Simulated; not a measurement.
# TaAl3O: what a guessed cell relaxes into, part 3 of 4

Where does this trial cell of TaAl3O go when cell and atoms are let free?

DFT PBE, scalar-relativistic, plane waves, PAW.

## 6. Relaxation on the finer mesh

The end of the coarse run is made exact in the group found at a tolerance of 0.06 Å and reduced to its primitive cell.

File input.yaml:

```yaml
crystal:
  lattice:
    - [5.1079562166, 0.0, 0.0]
    - [0.0, 5.1079562166, 0.0]
    - [0.0, 0.0, 5.1079562166]
  atoms:
    - { symbol: Ta, position: [0.5, 0.5, 0.5], spin: 1.01 }
    - { symbol: Al, position: [0.5, 0.5, 0.0], spin: 0.13 }
    - { symbol: Al, position: [0.0, 0.5, 0.5], spin: 0.13 }
    - { symbol: Al, position: [0.5, 0.0, 0.5], spin: 0.13 }
    - { symbol: O, position: [0.0, 0.0, 0.0], spin: 1.56 }
basis:
  ecutwfc: 420
kpoints:
  mp_grid: { grid: [8, 8, 8] }
hamiltonian:
  xc: pbe
scf:
  occupations: { method: gaussian, width: 0.1 }
output:
  forces: true
  stress: true
  eigenvalues: true
  populations: true
  write_density: true
  write_potential: true
  elf: true
  volumetric_format: npy
magnetization:
  spin_polarized: true
relax:
  adjacent_minimum: "off"
  f_tol: 0.01
  max_steps: 80
  cell: { stress_tol: 0.05 }
```

Run with:

```console
dft run input.yaml --threads 1 --pin off --max-ram 2560MiB --backend cpu --events-out ev --progress --plain --runs-dir out
```

The log of the run:

```text
Warning: RAYON_NUM_THREADS=1 ignored (pool sized by the plan → 1); use --threads N
Engine: dft, aarch64-unknown-linux-gnu
Pseudopotentials: kind: paw
Pseudopotential: Ta, paw, valence charge 13, recommended cutoff 420 eV (normal), Ta.paw
Pseudopotential: Al, paw, valence charge 3, recommended cutoff 420 eV (normal), Al.paw
Pseudopotential: O, paw, valence charge 6, recommended cutoff 420 eV (normal), O.paw
Functional definition: PBE
  parameter kappa = 0.804
  parameter beta = 0.06672455060314922
  exchange = pbe_x(kappa = kappa, mu = beta*pi^2/3)
  correlation = pbe_c(beta = beta)
Crystal: 5 atoms, lattice volume = 133.273 Å³
Basis set: ecut = 420 eV, 2553 PW (Γ), exchange–correlation on 72×72×72 points (8 copies of the dense FFT grid, shifted against one another)
Bands: 21, of which v1, the nominal top of the filled ones, is band 14 counted from 1 (13 counted from 0)
Symmetry: 48 space group operations
Space group: Pm-3m (ITA 221), of the structure as read, at distance tolerance 5.1e-5 Å
Magnetic group: BNS 221.92 (UNI 1594), of the structure as read, at distance tolerance 5.1e-5 Å
k-points: 35 of 512
Non-local potential: Ta, projectors of the file, l = 0: 3, l = 1: 2, l = 2: 2, l = 3: 1
Non-local potential: Al, projectors of the file, l = 0: 2, l = 1: 2, l = 2: 1
Non-local potential: O, projectors of the file, l = 0: 2, l = 1: 2, l = 2: 1
PAW form: soft (Blöchl's): semilocal exchange-correlation on the pseudo side does not see the compensation charge
PAW one-centre angular grid: Ta, 590 points (default); XC on 64 Gauss nodes
PAW one-centre angular grid: Al, 110 points (default); XC on 64 Gauss nodes
PAW one-centre angular grid: O, 110 points (default); XC on 64 Gauss nodes
Starting moments: Σ|m| = 2.96 μB on 5 of 5 sites
Initial wavefunctions: pseudopotential atomic-orbital guess
Functional: x = pbe(κ = 0.804, μ = 0.2195149727645171), c = pbe(β = 0.06672455060314922)
SCF iter   1: F=—  HF=-12103.216820 eV  |F-HF|=—  |Δ(HF+E_count)|=         —  Δρ=8.51e-2 (↑5.87e-2 ↓8.51e-2)  dr2=6.34e1  dr2_m=3.14e-1  M=3.541 μB ∫|m|=3.553 μB  β_m=0.30  ethr=3.10e-3  ⟨swp⟩=6.7  Hψ=7927  notcnv=0
Mixer restart at iter 1: flushing history
preconditioner: auto → Kerker (q_TF=auto, 2.104 Å⁻¹)  [metal: Δε(μ)=0.013 eV  Ē_g=6.254 eV  σ=0.100 eV  W_gap=0.07  n_scr=18 (ndim 8)  ℏωp=14.4 eV  f_vac=0.000  D(μ)=7.37/eV (n_scr^D=80)]
spin=Collinear: Kerker preconditioning applied to the charge; magnetization (m = ρ↑ − ρ↓) channel mixes plain (no charge-response kernel on spin).
SCF iter   2: F=—  HF=-12105.186896 eV  |F-HF|=—  |Δ(HF+E_count)|=    1.97e0  Δρ=5.22e-2 (↑2.75e-2 ↓5.22e-2)  dr2=2.43e1  dr2_m=6.88e-1  M=3.669 μB ∫|m|=3.688 μB  β_m=0.47  ethr=3.10e-3  ⟨swp⟩=4.2  Hψ=3990  notcnv=0  defer=115
SCF iter   3: F=—  HF=-12101.795379 eV  |F-HF|=—  |Δ(HF+E_count)|=    3.39e0  Δρ=1.50e-2 (↑1.50e-2 ↓1.33e-2)  dr2=1.92e0  dr2_m=3.85e-2  M=3.548 μB ∫|m|=3.610 μB  β_m=0.55  ethr=3.10e-3  ⟨swp⟩=4.2  Hψ=4038  notcnv=0  defer=118
SCF iter   4: F=—  HF=-12102.061737 eV  |F-HF|=—  |Δ(HF+E_count)|=   2.66e-1  Δρ=1.96e-2 (↑7.19e-3 ↓1.96e-2)  dr2=5.09e-1  dr2_m=1.56e-1  M=3.358 μB ∫|m|=3.442 μB  β_m=0.77  ethr=3.10e-3  ⟨swp⟩=2.4  Hψ=3173  notcnv=0  defer=96
SCF iter   5: F=—  HF=-12102.945521 eV  |F-HF|=—  |Δ(HF+E_count)|=   8.84e-1  Δρ=7.58e-3 (↑3.97e-3 ↓7.58e-3)  dr2=1.11e-1  dr2_m=3.31e-2  M=3.254 μB ∫|m|=3.333 μB  β_m=0.89  ethr=1.82e-3  ⟨swp⟩=2.6  Hψ=2797  notcnv=0  defer=98
SCF iter   6: F=—  HF=-12102.975352 eV  |F-HF|=—  |Δ(HF+E_count)|=         —  Δρ=1.67e-3 (↑1.67e-3 ↓1.34e-3)  dr2=7.72e-3  dr2_m=1.62e-3  M=3.395 μB ∫|m|=3.464 μB  β_m=0.89  ethr=3.96e-4  ⟨swp⟩=2.5  Hψ=3038  notcnv=0  defer=94
Mixer restart at iter 6: flushing history
SCF iter   7: F=—  HF=-12102.979817 eV  |F-HF|=—  |Δ(HF+E_count)|=   4.46e-3  Δρ=7.32e-4 (↑7.32e-4 ↓6.86e-4)  dr2=1.19e-3  dr2_m=4.28e-4  M=3.437 μB ∫|m|=3.507 μB  β_m=0.94  ethr=2.76e-5  ⟨swp⟩=2.0  Hψ=2216  notcnv=0  defer=94
SCF iter   8: F=—  HF=-12102.981029 eV  |F-HF|=—  |Δ(HF+E_count)|=   1.21e-3  Δρ=1.95e-4 (↑1.70e-4 ↓1.95e-4)  dr2=1.45e-4  dr2_m=2.01e-5  M=3.456 μB ∫|m|=3.527 μB  β_m=0.97  ethr=4.24e-6  ⟨swp⟩=2.2  Hψ=2138  notcnv=0  defer=94
SCF iter   9: F=—  HF=-12102.981174 eV  |F-HF|=—  |Δ(HF+E_count)|=   1.44e-4  Δρ=1.62e-4 (↑7.31e-5 ↓1.62e-4)  dr2=5.26e-5  dr2_m=1.29e-5  M=3.460 μB ∫|m|=3.533 μB  β_m=0.99  ethr=5.18e-7  ⟨swp⟩=2.0  Hψ=2065  notcnv=0  defer=94
SCF iter  10: F=—  HF=-12102.981023 eV  |F-HF|=—  |Δ(HF+E_count)|=   1.51e-4  Δρ=1.09e-4 (↑1.09e-4 ↓6.56e-5)  dr2=2.29e-5  dr2_m=1.30e-6  M=3.463 μB ∫|m|=3.535 μB  β_m=0.91  ethr=1.88e-7  ⟨swp⟩=2.0  Hψ=2139  notcnv=0  defer=94
SCF iter  11: F=—  HF=-12102.981035 eV  |F-HF|=—  |Δ(HF+E_count)|=   1.21e-5  Δρ=1.96e-5 (↑1.36e-5 ↓1.96e-5)  dr2=1.51e-6  dr2_m=1.72e-7  M=3.464 μB ∫|m|=3.536 μB  β_m=0.93  ethr=8.18e-8  ⟨swp⟩=2.0  Hψ=2077  notcnv=0  defer=94
SCF iter  12: F=—  HF=-12102.981036 eV  |F-HF|=—  |Δ(HF+E_count)|=   1.51e-6  Δρ=9.76e-6 (↑4.22e-6 ↓9.76e-6)  dr2=3.15e-7  dr2_m=3.45e-8  M=3.465 μB ∫|m|=3.537 μB  β_m=0.97  ethr=5.40e-9  ⟨swp⟩=2.1  Hψ=2085  notcnv=0  defer=94
SCF iter  13: F=—  HF=-12102.981036 eV  |F-HF|=—  |Δ(HF+E_count)|=   2.23e-7  Δρ=3.09e-6 (↑1.96e-6 ↓3.09e-6)  dr2=1.30e-8  dr2_m=5.44e-9  M=3.464 μB ∫|m|=3.536 μB  β_m=0.98  ethr=1.12e-9  ⟨swp⟩=2.0  Hψ=2075  notcnv=0  defer=94
SCF iter  14: F=-12102.981036 eV  HF=-12102.981036 eV  |F-HF|=6.52e-9  |Δ(HF+E_count)|=   2.81e-8  Δρ=1.40e-6 (↑1.40e-6 ↓3.62e-7)  dr2=8.51e-9  dr2_m=4.58e-10  M=3.464 μB ∫|m|=3.536 μB  ethr=4.64e-11  ⟨swp⟩=10.4  Hψ=10081  notcnv=0
the search or the solves at the SCF's close seem to have found levels that the self-consistency loop had missed (the run counts 1). By its estimate they hold under 1e-12 electrons; where the run keeps them, the occupations were computed again with them
SCF 1 converged in 14 iterations: F = -12102.981036 eV  dr2 = 8.51e-9
relax step   1: F+E_penalty+E_count = -12102.98103644 eV  Δ(F+E_penalty+E_count) = +0.000e0 eV  max|allowed force component| = 3.190e-29 eV/Å  Δτ_max = 0.0000 Å  P = +0.335 GPa  Ω = 133.273 Å³  (14 SCF iters, dr2 threshold 1.00e-7 eV, accepted)
[... 17 lines left out ...]
relax step   2: F+E_penalty+E_count = -12102.98139932 eV  Δ(F+E_penalty+E_count) = -3.629e-4 eV  max|allowed force component| = 1.959e-30 eV/Å  Δτ_max = 0.0000 Å  P = -0.010 GPa  Ω = 134.418 Å³  energy of the carried Pulay correction = -7.875e-4 eV  (8 SCF iters, dr2 threshold 2.80e-7 eV, accepted)
[... 15 lines left out ...]
relax step   3: F+E_penalty+E_count = -12102.98221384 eV  Δ(F+E_penalty+E_count) = -8.145e-4 eV  max|allowed force component| = 2.442e-30 eV/Å  Δτ_max = 0.0000 Å  P = +0.000 GPa  Ω = 134.418 Å³  stress off target by 2.98e-4 GPa  SCF on the basis re-selected at this cell (its energy is not comparable with the rows above)  (10 SCF iters)
basis re-selected at this cell: Δ(F+E_penalty+E_count) = -8.145e-4 eV, ΔP = +0.010 GPa vs the last step (what re-selecting the basis moved, of the pressure what is left beyond the Pulay correction that the steps carried, after the strain that the cell walked since its last selection, with what the two solves' SCF thresholds leave and, on support functions, any second-order correction that the steps lacked; it is no measure of the basis error at this ecutwfc). This SCF's stress stands 2.98e-4 GPa from its target on what of the cell is left free (relax.cell.stress_tol is 5.00e-2 GPa) and its largest allowed force component is 2.44e-30 eV/Å (relax.f_tol is 1.00e-2 eV/Å): within both
SCF converged after 10 iterations
Magnetization: 3.4665 μB (15.7332 up, 12.2668 down)
Absolute magnetization: 3.5381 μB (∫|ρ↑−ρ↓|, with the PAW one-centre terms)
Spin contamination: 0.0481 ħ² per cell (⟨S²⟩ above its minimum at these occupations)
Per-site moments (μB) at R_I (Å): [(0.7355861382809922, 1.0565252879104694), (0.08448466408774695, 1.0565252879104694), (0.08448466408774685, 1.0565252879104694), (0.08448466408774676, 1.0565252879104694), (1.4133131529856486, 1.494152391153125)]
Free energy (F): -12102.982214 eV
Harris-Foulkes:  -12102.982214 eV  (|F-HF|=3.64e-12)
Internal energy: -12102.961938 eV  (E = F + TS)
E sigma→0 (E₀):  -12102.972076 eV
Entropy (-TS):   -0.020276 eV (-4.055 meV/atom)
Fermi energy:    3.155451 eV
--- Per-component energies (eV) ---
  E_band       = -312.955352
  E_kinetic    = 590.862839
  E_local      = -1869.644280  (includes V_loc(G=0)·N_el)
  E_nonlocal   = 100.443110
  E_hartree    = 697.512757
  E_xc         = -400.921029
  E_vxc        = -370.618729  (∫ρ·V_xc dr)
  E_paw        = -9956.011835  (= ΣΔE_a)
  E_vpaw       = -159.026224  (= ΣTr[D̂ρ^β])
  E_aug_tail   = 0.002398  (compensation charges beyond the density's cutoff)
  E_ewald      = -1265.205898
  E_smearing   = -0.020276  (= −TS)
  E_closure    = -0.000000  (closes the sum)
  Σ components = -12102.982214   (vs F -12102.982214, Δ=0.00e0)
--- Forces (eV/Å), atoms counted from 1 ---
  atom   1  Ta     0.00000000    -0.00000000     0.00000000
  atom   2  Al    -0.00000000     0.00000000     0.00000000
  atom   3  Al     0.00000000     0.00000000    -0.00000000
  atom   4  Al    -0.00000000    -0.00000000    -0.00000000
  atom   5  O      0.00000000    -0.00000000    -0.00000000
  max |Σ_I F_I| component: 3.57e-30 eV/Å
--- Stress (GPa, compression-positive) ---
        0.000298       0.000000      -0.000000
        0.000000       0.000298       0.000000
       -0.000000       0.000000       0.000298
  P = ⅓ Tr σ = 0.0003 GPa (0.003 kbar)
--- Band table (eV; the first three rows and the last of 70) ---
  k-point 0 ↑: bands = ["-63.6029", "-30.3309", "-30.3309", "-30.3309", "-13.7785", "-3.4993", "-0.2573", "-0.2573", "0.8130", "0.8130", "0.8130", "3.2509", "3.2509", "3.2509", "3.4164", "3.4164", "3.4164", "7.0279", "7.1996", "7.1996", "7.1996"]
  k-point 1 ↑: bands = ["-63.6029", "-30.3315", "-30.3309", "-30.3309", "-13.7781", "-3.4326", "-0.3188", "-0.2413", "0.8197", "0.8197", "0.8878", "2.9305", "3.1343", "3.1343", "3.4233", "3.4821", "3.4821", "6.7291", "7.1352", "7.3234", "7.3234"]
  k-point 2 ↑: bands = ["-63.6029", "-30.3329", "-30.3309", "-30.3309", "-13.7771", "-3.2569", "-0.4558", "-0.2016", "0.8364", "0.8364", "1.0348", "2.3339", "2.9631", "2.9631", "3.4402", "3.5342", "3.5342", "6.2266", "6.9435", "7.6371", "7.6371"]
  k-point 34 ↓: bands = ["-63.2082", "-29.7771", "-29.7771", "-29.7771", "-11.4733", "0.1922", "0.2813", "0.2813", "0.2813", "1.5324", "1.5324", "1.5324", "2.9148", "2.9148", "3.7798", "3.7798", "3.7798", "8.2306", "8.2306", "8.2306", "8.6703"]
--- Relaxed structure (2 steps of the walk, 2 accepted, 1 SCFs on fresh bases) ---
  F+E_penalty+E_count = -12102.98221384 eV   max|allowed force component| = 2.442e-30 eV/Å   (the final SCF, on the basis selected at the relaxed cell)
  cell:  # Å, volume = 134.4181 Å³
    - [5.122546850475003, -1.0632738234637863e-34, -9.62964972193618e-35]
    - [-1.0030885127016853e-35, 5.122546850475003, -1.6049416203226965e-35]
    - [-9.62964972193618e-35, -1.6049416203226965e-35, 5.122546850475003]
  atoms:
    - { symbol: Ta, position: [0.5, 0.5, 0.5] }
    - { symbol: Al, position: [0.5, 0.5, -5.655676740517921e-36] }
    - { symbol: Al, position: [1.6652825958191656e-35, 0.5, 0.5] }
    - { symbol: Al, position: [0.5, 3.1420426336210654e-36, 0.5] }
    - { symbol: O, position: [2.6078953859054857e-35, -1.88522558017264e-35, 6.912493793966349e-36] }
--- Löwdin populations: 5 sites ---
  site symbol       q [e]    m [muB]
     0     Ta     13.1827     1.4547
     1     Al      2.7586     0.1651
     2     Al      2.7586     0.1651
     3     Al      2.7586     0.1651
     4      O      6.3732     1.4772
  spilling = 0.006008 (of n_electrons = 28.000000)
```

Wall time 52 s (1 thread of Arm Neoverse V1, shared host); peak memory 0.49 GiB.

Relaxation path:

```
step  energy from step 1 (eV/cell)  largest force component (eV/Å)  pressure (GPa)  volume (Å³)
   1                        0.0000                          0.0000            0.33       133.27
   2                       -0.0004                          0.0000           -0.01       134.42
   3                       -0.0012                          0.0000            0.00       134.42
```

Step 1 is the start. Step 3 repeats the geometry before it on a plane-wave basis chosen anew for that cell, so its energy need not be comparable with the rows above.

|  | before | after | change |
| --- | --- | --- | --- |
| a (Å) | 5.108 | 5.123 | +0.3 % |
| b (Å) | 5.108 | 5.123 | +0.3 % |
| c (Å) | 5.108 | 5.123 | +0.3 % |
| volume (Å³/atom) | 26.65 | 26.88 | +0.9 % |
| shortest distance (Å) | 2.554 | 2.561 | +0.3 % |
| space group (0.01 Å) | Pm-3m | Pm-3m | same |

The run keeps the 48 symmetry operations of the start, so it could not have lowered the symmetry.

Per atom:

```
atom  moment in the atom's sphere (μB)  Löwdin electrons
 Ta1                              0.74             13.18
 Al2                              0.08              2.76
 Al3                              0.08              2.76
 Al4                              0.08              2.76
  O5                              1.41              6.37
```

The Löwdin counts miss 0.17 of the 28 electrons, which the atomic orbitals do not span, so they are no charges.

Density in a lattice plane of the grid's cell (edges 5.12 and 5.12 Å, at 0.500 of the third edge), which holds Ta and Al.

Ten even steps from '0' (0.01 e/Å³) to '9' (4.39 e/Å³):
```
000000000000000000000000
000000000000000000000000
000000000000000000000000
000000000000000000000000
000000000000000000000000
000000000011111000000000
000000000124442100000000
000000001368986310000000
000000012699999621000000
000000013798789731000000
000000012699999621000000
000000001368986310000000
000000000124442100000000
000000000011111000000000
000000000000000000000000
000000000000000000000000
000000000000000000000000
000000000000000000000000
000000000000000000000000
000000000000000000000000
```
Columns run along the first of these edges and rows up along the second, over one cell in 24 and 20 even steps from the bottom left corner. Atoms in the plane (fractional): Ta at (0.50, 0.50), Al at (0.50, 1.00), Al at (0.00, 0.50).

ELF in the same plane.

Ten even steps from ' ' (0.00) to '@' (0.83):
```
      ..::==**####==::--++--::==####**==::..    
    ....--++##%%@@%%++--::--++%%@@%%##++--....  
....::::--++**%%@@@@@@@@%%@@@@@@@@%%**++--::::..
========++++**##%%%%@@@@@@@@@@%%%%##**++++======
******##****++++++++**********++++++++****##****
####%%%%%%##++==------==++==------==++##%%%%%%##
++**%%@@@@%%++--::--++##%%##++--::--++%%@@@@%%**
::::++%%@@%%**--==**%%%%%%%%%%**==--**%%@@%%++::
**--::**@@@@**==**%%##==--==##%%**==**@@@@**::--
@@**  ++@@@@**++**%%##..  ..##%%**++**@@@@++  **
**--::**@@@@**==**%%##==--==##%%**==**@@@@**::--
::::++%%@@%%**--==**%%%%%%%%%%**==--**%%@@%%++::
++**%%@@@@%%++--::--++##%%##++--::--++%%@@@@%%**
####%%%%%%##++==------==++==------==++##%%%%%%##
******##****++++++++**********++++++++****##****
========++++**##%%%%@@@@@@@@@@%%%%##**++++======
....::::--++**%%@@@@@@@@%%@@@@@@@@%%**++--::::..
    ....--++##%%@@%%++--::--++%%@@%%##++--....  
      ..::==**####==::--++--::==####**==::..    
      ..::==**##**--::##@@##::--**##**==::..    
```
Columns run along the first of these edges and rows up along the second, over one cell in 24 and 20 even steps from the bottom left corner. Atoms in the plane (fractional): Ta at (0.50, 0.50), Al at (0.50, 1.00), Al at (0.00, 0.50).

Both are smooth fields of the valence electrons: close to the nuclei they are not physical.

Spin density (up less down) in a lattice plane of the grid's cell (edges 5.12 and 5.12 Å, at 0.500 of the third edge), which holds Ta and Al.

Ten even steps from ' ' (0.00 e/Å³) to '@' (0.16 e/Å³):
```
                                                
                ....          ....              
              ......................            
            ....::::::::::::::::::....          
        ......::::--::::::::::--::::......      
      ......::----====------====----::......    
      ....::::--++**##++==++##**++--::::....    
      ....::--==**%%@@##++##@@%%**==--::....    
      ....::::--++##%%**++**%%##++--::::....    
        ..::::----++++++++++++++----::::..      
      ....::::--++##%%**++**%%##++--::::....    
      ....::--==**%%@@##++##@@%%**==--::....    
      ....::::--++**##++==++##**++--::::....    
      ......::----====------====----::......    
        ......::::--::::::::::--::::......      
            ....::::::::::::::::::....          
              ......................            
                ....          ....              
                                                
                                                
```
Columns run along the first of these edges and rows up along the second, over one cell in 24 and 20 even steps from the bottom left corner. Atoms in the plane (fractional): Ta at (0.50, 0.50), Al at (0.50, 1.00), Al at (0.00, 0.50).

Maxima of ELF outside the ion cores: 0.84 beside Al, off the lines to its neighbours, 1.0 Å from Al; 0.84 in the shell around O, 0.6 Å from O; 0.82 on the Al–Ta line, 1.0 Å from Al.

(Continued in part 4 of 4.)
